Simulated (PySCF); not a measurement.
**SnO (tin(ii) oxide) at CCSD(T)/def2-TZVPPD (core potential)**

What is the vertical electron affinity of SnO (tin(ii) oxide) at CCSD(T)/def2-TZVPPD (core potential)? Input form: a Python script.

The results are computed with PySCF 2.14.0.

1 further run of the same task is left out (set aside as unsound or not needed). Runs told in other sessions of the task aren't counted.

## (1) The molecule

The species is SnO (2 atoms), meant as a singlet with charge 0. As SMILES, `[O]=[Sn]`. Geometry: a GFN2-xTB relaxation, a rough one for these elements and not checked as a minimum.

Bond lengths: O1–Sn2 1.804 Å.

## (2) A single-point energy at CCSD(T)/def2-TZVPPD (core potential)

input.xyz reads:

```xyz
2

O      0.000000     0.000000     0.000000
Sn     0.000000     0.000000     1.803580
```

input.py reads:

```python
# tin(ii) oxide
from pyscf import gto, scf, cc

system = gto.M(
    atom='input.xyz',
    basis='def2-tzvppd',
    ecp={'Sn': 'def2-svp'},
    verbose=3,
    max_memory=1860,
    spin=0,
    charge=0,
)

mf = scf.RHF(system)
mf.conv_tol = 1e-10
mf.kernel()
if not mf.converged:
    mf = mf.newton().run(mf.mo_coeff, mf.mo_occ)

mycc = cc.CCSD(mf, frozen=5)
mycc.kernel()
e_t = mycc.ccsd_t()
etot = mycc.e_tot + e_t
print('E = %.10f Eh' % etot)
```

The run is started by

```console
OMP_NUM_THREADS=1 python input.py
```

Log:

```text
converged SCF energy = -288.220783277613
E(CCSD) = -288.7631805806155  E_corr = -0.5423973030027347
CCSD(T) correction = -0.0272783201255843
E = -288.7904589007 Eh
```

Run time: 11 s. Hardware: 1 thread of AMD EPYC 9R45 (Zen 5), shared host; peak memory 0.56 GiB.

## (3) The doublet anion

input.py reads:

```python
from pyscf import gto, cc

molecule = gto.M(
    atom='''
O      0.000000     0.000000     0.000000
Sn     0.000000     0.000000     3.408272
''',
    spin=1,
    ecp={'Sn': 'def2-svp'},
    verbose=3,
    unit='bohr',
    max_memory=1860,
    charge=-1,
    basis='def2-tzvppd',
)

myscf = molecule.UHF()
myscf.conv_tol = 1e-10
myscf.kernel()
if not myscf.converged:
    myscf = myscf.newton().run(myscf.mo_coeff, myscf.mo_occ)

mycc = cc.CCSD(myscf, frozen=5)
mycc.kernel()
e_t = mycc.ccsd_t()
energy = mycc.e_tot + e_t
print('E = %.10f Eh' % energy)
```

The run is started by

```console
OMP_NUM_THREADS=1 python input.py
```

Log:

```text
converged SCF energy = -288.229089478315  <S^2> = 0.77259487  2S+1 = 2.0224687
E(UCCSD) = -288.7756214713989  E_corr = -0.5465319930839735
UCCSD(T) correction = -0.0251829416111563
E = -288.8008044130 Eh
```

It took 70 s on 1 thread of AMD EPYC 9R45 (Zen 5), shared host; peak memory 3 GiB.

## (4) Outcome

Level: CCSD(T)/def2-TZVPPD (core potential), 5 core orbitals frozen.

| quantity | value |
| --- | --- |
| singlet SnO: total energy | -288.79046 Eh |
| singlet SnO: dipole moment (Hartree–Fock density) | 5.21 D |
| singlet SnO: HOMO energy (Hartree–Fock orbitals) | -10.46 eV |
| singlet SnO: LUMO energy (Hartree–Fock orbitals) | 0.17 eV |
| singlet SnO: HOMO–LUMO gap (Hartree–Fock orbitals) | 10.63 eV |
| singlet SnO: correlation energy (5 core orbitals frozen) | -569.7 mEh |
| singlet SnO: (T) correction | -27.28 mEh |
| singlet SnO: T1 diagnostic | 0.031 |
| doublet anion: total energy | -288.80080 Eh |
| doublet anion: HOMO energy (Hartree–Fock orbitals) (highest over α and β) | -0.68 eV |
| doublet anion: LUMO energy (Hartree–Fock orbitals) (lowest over α and β) | 5.16 eV |
| doublet anion: correlation energy (5 core orbitals frozen) | -571.7 mEh |
| doublet anion: (T) correction | -25.18 mEh |
| doublet anion: ⟨S²⟩ of the reference determinant | 0.773 |
| doublet anion: T1 diagnostic | 0.028 |
| vertical electron affinity (to the doublet anion) | 0.282 eV |

What this shows: At fixed nuclei the extra electron is bound by 0.28 eV (6.5 kcal/mol). The T1 diagnostic (singlet SnO) of 0.031 is above the customary mark for such species, so a single reference may not serve. The triples (singlet SnO) make up 4.8 % of the correlation energy. The triples (doublet anion) make up 4.4 % of the correlation energy.
